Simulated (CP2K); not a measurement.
# PM6 run of C2H7NO2Si (SMILES OC/N=C/[SiH2]O)

What is the vertical singlet–triplet gap of C2H7NO2Si at PM6? 

The calculation is run with CP2K 2026.2.

1 further run of the same task is left out (set aside as unsound or not needed).

### 1 Starting point

C2H7NO2Si: 13 atoms, total charge 0, spin state singlet. SMILES: `OC/N=C/[SiH2]O`. Geometry: a rough force-field guess. This is one conformer, not always the lowest.

Bond lengths: O1–C2 1.383 Å, C2–N3 1.429 Å, N3–C4 1.338 Å, C4–Si5 1.830 Å, Si5–O6 1.680 Å, O1–H7 0.973 Å, C2–H8 1.071 Å, C2–H9 1.055 Å, C4–H10 1.097 Å, Si5–H11 1.462 Å, Si5–H12 1.455 Å, O6–H13 1.004 Å. Some angles: O1–C2–N3 111.5°, C2–N3–C4 115.5°, N3–C4–Si5 122.3°, C4–Si5–O6 111.0°, O1–C2–H8 108.1°, O1–C2–H9 110.5°, N3–C2–H8 107.9°, N3–C2–H9 111.4°, C2–O1–H7 107.7°, N3–C4–H10 117.8°.

### 2 Energy and forces at PM6

molecule.inp reads:

```
&GLOBAL
  PROJECT_NAME molecule
  RUN_TYPE ENERGY_FORCE
  PRINT_LEVEL MEDIUM
&END GLOBAL

&FORCE_EVAL
  METHOD QS
  &DFT
    # Quickstep
    &QS
      METHOD PM6
      EPS_DEFAULT 1.0E-10
      &SE
        &COULOMB
          CUTOFF [angstrom] 50
          RC_RANGE [angstrom] 0
        &END COULOMB
        &EXCHANGE
          CUTOFF [angstrom] 50
          RC_RANGE [angstrom] 0
        &END EXCHANGE
      &END SE
    &END QS
    &POISSON
      PERIODIC NONE
      POISSON_SOLVER ANALYTIC
    &END POISSON
    # SCF settings
    &SCF
      SCF_GUESS ATOMIC
      EPS_SCF 1.0E-06
      MAX_SCF 50
      &OT
        MINIMIZER DIIS
        PRECONDITIONER FULL_ALL
      &END OT
      &OUTER_SCF
        EPS_SCF 1.0E-06
        MAX_SCF 8
      &END OUTER_SCF
    &END SCF
    &PRINT
      &MOMENTS
        PERIODIC F
        REFERENCE COM
        MAX_MOMENT 1
      &END MOMENTS
      &MO_CUBES
        NLUMO 3
        NHOMO -1
        WRITE_CUBE F
      &END MO_CUBES
      &HIRSHFELD OFF
      &END HIRSHFELD
    &END PRINT
  &END DFT
  &SUBSYS
    &CELL
      ABC 21.2 21.2 19.5
      PERIODIC NONE
    &END CELL
    &COORD
      O      8.982850    12.773000     8.978450
      C      8.616950    11.576700     9.569050
      N      9.760250    10.831000     9.991950
      C     10.534350    10.356300     9.009050
      Si    12.014150     9.331000     9.339150
      O     12.295050     9.192600    10.989850
      H      9.620550    13.211600     9.567850
      H      8.031250    11.800300    10.436850
      H      8.010250    11.012900     8.916150
      H     10.187050    10.485000     7.976450
      H     13.189750     9.981300     8.763350
      H     11.910750     7.988400     8.787850
      H     11.576450     9.647700    11.523550
    &END COORD
  &END SUBSYS
  # extra output
  &PRINT
    &FORCES ON
    &END FORCES
  &END PRINT
&END FORCE_EVAL
```

The run is started by

```sh
OMP_NUM_THREADS=1 cp2k.psmp -i molecule.inp > molecule.out 2>&1
```

The program printed:

```text
CP2K| version string:                                       CP2K version 2026.2
[...]
 GLOBAL| Method name                                                        CP2K
[...]
 GLOBAL| Run type                                                   ENERGY_FORCE
[...]
                             - Atoms:                                         13
[...]
                             - Spherical basis functions:                     36
[...]
 Number of electrons:                                                         36
[...]
     1 OT DIIS     0.15E+00    0.0     0.28563638       -35.4946738055 -3.55E+01
[...]
     9 OT DIIS     0.15E+00    0.0     0.00000040       -43.2087310079 -4.33E-10
  *** SCF run converged in     9 steps ***
  Core-core repulsion energy [eV]:                           2882.23753918155899
  Core Hamiltonian energy [eV]:                             -1935.65743453858590
  Two-electron integral energy [eV]:                        -4244.69894010663756
  Electronic energy [eV]:                                   -4058.00690459190491
  Total energy [eV]:                                        -1175.76936541034570
  Atomic reference energy [eV]:                              1172.16831426963790
  Heat of formation [kcal/mol]:                               -83.04221865482437
[...]
 SE_DIPOLE| Moment [Debye]          1.08591962      -0.02290818       0.54267613
 SE_DIPOLE| Derivative [a.u.]       0.00000000       0.00000000       0.00000000
 *** WARNING in qs_scf_post_se.F:140 :: Printing of MO cube files not ***
 *** implemented for Semi-Empirical method.                           ***
 ENERGY| Total FORCE_EVAL ( QS ) energy [hartree]            -43.208731007905726
 FORCES| Atomic forces [hartree/bohr]
 FORCES|   Atom     x               y               z               |f|
 FORCES|      1  8.10066255E-03  2.84540935E-02 -2.44010815E-02   3.83493018E-02
 FORCES|      2 -2.65890962E-02 -6.31614813E-03  1.90289822E-02   3.33012902E-02
 FORCES|      3  7.53696055E-02 -4.19298956E-02 -2.46178536E-02   8.96924317E-02
 FORCES|      4 -4.76515605E-02  1.68125674E-02  4.31781220E-02   6.64656592E-02
 FORCES|      5  3.62319111E-02 -1.45819538E-02  2.84236986E-03   3.91594666E-02
 FORCES|      6 -2.48535602E-02  1.38247754E-02 -7.37671644E-03   2.93809431E-02
 FORCES|      7  5.55721244E-03  1.21292190E-02  1.41027415E-04   1.33424305E-02
 FORCES|      8 -1.75444501E-02  5.51179749E-03  2.39985595E-02   3.02343926E-02
 FORCES|      9 -2.24339379E-02 -8.44785450E-03 -2.71998468E-02   3.62557510E-02
 FORCES|     10  6.73955708E-03  1.63562214E-03 -1.35335659E-02   1.52070476E-02
 FORCES|     11 -2.79032224E-03  1.11054354E-03  5.31125687E-04   3.04980322E-03
 FORCES|     12 -4.97685475E-03  6.09838192E-04  7.02783922E-05   5.01457125E-03
 FORCES|     13  1.48408331E-02 -8.81260462E-03  7.33859921E-03   1.87554623E-02
[...]
```

It took 1.2 s on 1 thread of Intel Xeon 6975P-C (Granite Rapids), shared host; peak memory 0.19 GiB.

### 3 The triplet at the same level

molecule.inp reads:

```
&FORCE_EVAL
    METHOD QS
    &DFT
        CHARGE 0
        MULTIPLICITY 3
        SPIN_POLARIZED T
        ! Quickstep
        &QS
            METHOD PM6
            EPS_DEFAULT 1.0E-10
            &SE
                &COULOMB
                    CUTOFF [angstrom] 50
                    RC_RANGE [angstrom] 0
                &END COULOMB
                &EXCHANGE
                    CUTOFF [angstrom] 50
                    RC_RANGE [angstrom] 0
                &END EXCHANGE
            &END SE
        &END QS
        &POISSON
            PERIODIC NONE
            POISSON_SOLVER ANALYTIC
        &END POISSON
        &SCF
            SCF_GUESS ATOMIC
            EPS_SCF 1.0E-06
            MAX_SCF 80
            &DIAGONALIZATION
                ALGORITHM STANDARD
            &END DIAGONALIZATION
            &MIXING
                METHOD DIRECT_P_MIXING
                ALPHA 0.4
            &END MIXING
        &END SCF
        ! extra output
        &PRINT
            &MOMENTS
                PERIODIC F
                REFERENCE COM
                MAX_MOMENT 1
            &END MOMENTS
            &MO ON
                ENERGIES T
                OCCUPATION_NUMBERS T
                NDIGITS 6
                &EACH
                    QS_SCF 0
                &END EACH
                ADD_LAST NUMERIC
            &END MO
            &HIRSHFELD OFF
            &END HIRSHFELD
        &END PRINT
    &END DFT
    ! structure
    &SUBSYS
        &CELL
            ABC [angstrom] 21.2 21.2 19.5
            PERIODIC NONE
        &END CELL
        &COORD
            O      8.982850    12.773000     8.978450
            C      8.616950    11.576700     9.569050
            N      9.760250    10.831000     9.991950
            C     10.534350    10.356300     9.009050
            Si    12.014150     9.331000     9.339150
            O     12.295050     9.192600    10.989850
            H      9.620550    13.211600     9.567850
            H      8.031250    11.800300    10.436850
            H      8.010250    11.012900     8.916150
            H     10.187050    10.485000     7.976450
            H     13.189750     9.981300     8.763350
            H     11.910750     7.988400     8.787850
            H     11.576450     9.647700    11.523550
        &END COORD
    &END SUBSYS
    &PRINT
        &FORCES ON
        &END FORCES
    &END PRINT
&END FORCE_EVAL
&GLOBAL
    PROJECT molecule
    RUN_TYPE ENERGY_FORCE
    PRINT_LEVEL MEDIUM
&END GLOBAL
```

The run is started by

```sh
OMP_NUM_THREADS=1 cp2k.psmp -i molecule.inp > molecule.out 2>&1
```

The program printed:

```text
CP2K| version string:                                       CP2K version 2026.2
[...]
 GLOBAL| Method name                                                        CP2K
[...]
 GLOBAL| Run type                                                   ENERGY_FORCE
[...]
                             - Atoms:                                         13
[...]
                             - Spherical basis functions:                     36
[...]
 Number of electrons:                                                         19
[...]
     1 P_Mix/Diag. 0.40E+00    0.0     0.36916556       -34.3213738574 -3.43E+01
[...]
    29 DIIS/Diag.  0.18E-06    0.0     0.00000058       -43.1385351851 -3.95E-12
  *** SCF run converged in    29 steps ***
  Core-core repulsion energy [eV]:                           2882.23753918155899
  Core Hamiltonian energy [eV]:                             -1933.69183703809131
  Two-electron integral energy [eV]:                        -4244.80988414782860
  Electronic energy [eV]:                                   -4056.09677911200561
  Total energy [eV]:                                        -1173.85923993044685
  Atomic reference energy [eV]:                              1172.16831426963790
  Heat of formation [kcal/mol]:                               -38.99367517073190
[...]
 SE_DIPOLE| Moment [Debye]          2.83086981      -1.14832795      -0.70336422
 SE_DIPOLE| Derivative [a.u.]       0.00000000       0.00000000       0.00000000
 ENERGY| Total FORCE_EVAL ( QS ) energy [hartree]            -43.138535185068577
 FORCES| Atomic forces [hartree/bohr]
 FORCES|   Atom     x               y               z               |f|
 FORCES|      1  7.23102215E-03  2.19217611E-02 -1.93909658E-02   3.01473191E-02
 FORCES|      2 -1.43770635E-02  5.98764357E-03  5.43587137E-02   5.65457477E-02
 FORCES|      3  1.92740215E-02 -2.44569807E-02 -6.86302933E-02   7.53641093E-02
 FORCES|      4  9.00301729E-03 -6.49479451E-03  4.81457581E-02   4.94090144E-02
 FORCES|      5  1.90105664E-02 -5.88186694E-04 -1.30443531E-02   2.30630168E-02
 FORCES|      6 -2.65385886E-02  1.48969444E-02 -4.01640924E-04   3.04364412E-02
 FORCES|      7  6.41384750E-03  1.40551225E-02 -1.49309918E-03   1.55213805E-02
 FORCES|      8 -2.15387609E-02  6.96091526E-03  2.37005434E-02   3.27732866E-02
 FORCES|      9 -1.64444796E-02 -1.40756362E-02 -2.69276999E-02   3.45491747E-02
 FORCES|     10  3.10077394E-03 -5.60141280E-03 -5.25436830E-03   8.28245197E-03
 FORCES|     11 -1.04103230E-03 -1.09554537E-03  1.81233306E-03   2.35977097E-03
 FORCES|     12 -2.82318963E-03 -4.33940284E-05  1.40240199E-03   3.15262019E-03
 FORCES|     13  1.87298658E-02 -1.14664365E-02  5.72267038E-03   2.26944045E-02
[...]
```

It took 0.92 s on 1 thread of Intel Xeon 6975P-C (Granite Rapids), shared host; peak memory 0.19 GiB.

### 4 What came out

Level: PM6.

| quantity | value |
| --- | --- |
| singlet: total energy | -43.20873 Eh |
| singlet: dipole moment | 1.21 D |
| singlet: heat of formation at this unrelaxed shape | -83.0 kcal/mol |
| singlet: largest force on an atom | 4.612 eV/Å |
| triplet: total energy | -43.13854 Eh |
| triplet: dipole moment | 3.13 D |
| triplet: HOMO energy (highest over α and β) | -8.38 eV |
| triplet: heat of formation at this unrelaxed shape | -39.0 kcal/mol |
| triplet: largest force on an atom | 3.875 eV/Å |
| vertical energy of the triplet above the singlet | 1.910 eV |

In words: At this shape the triplet lies 1.91 eV (44 kcal/mol) above the singlet. The largest force (singlet) is 4.61 eV/Å: the shape isn't a stationary point for this species at this level.
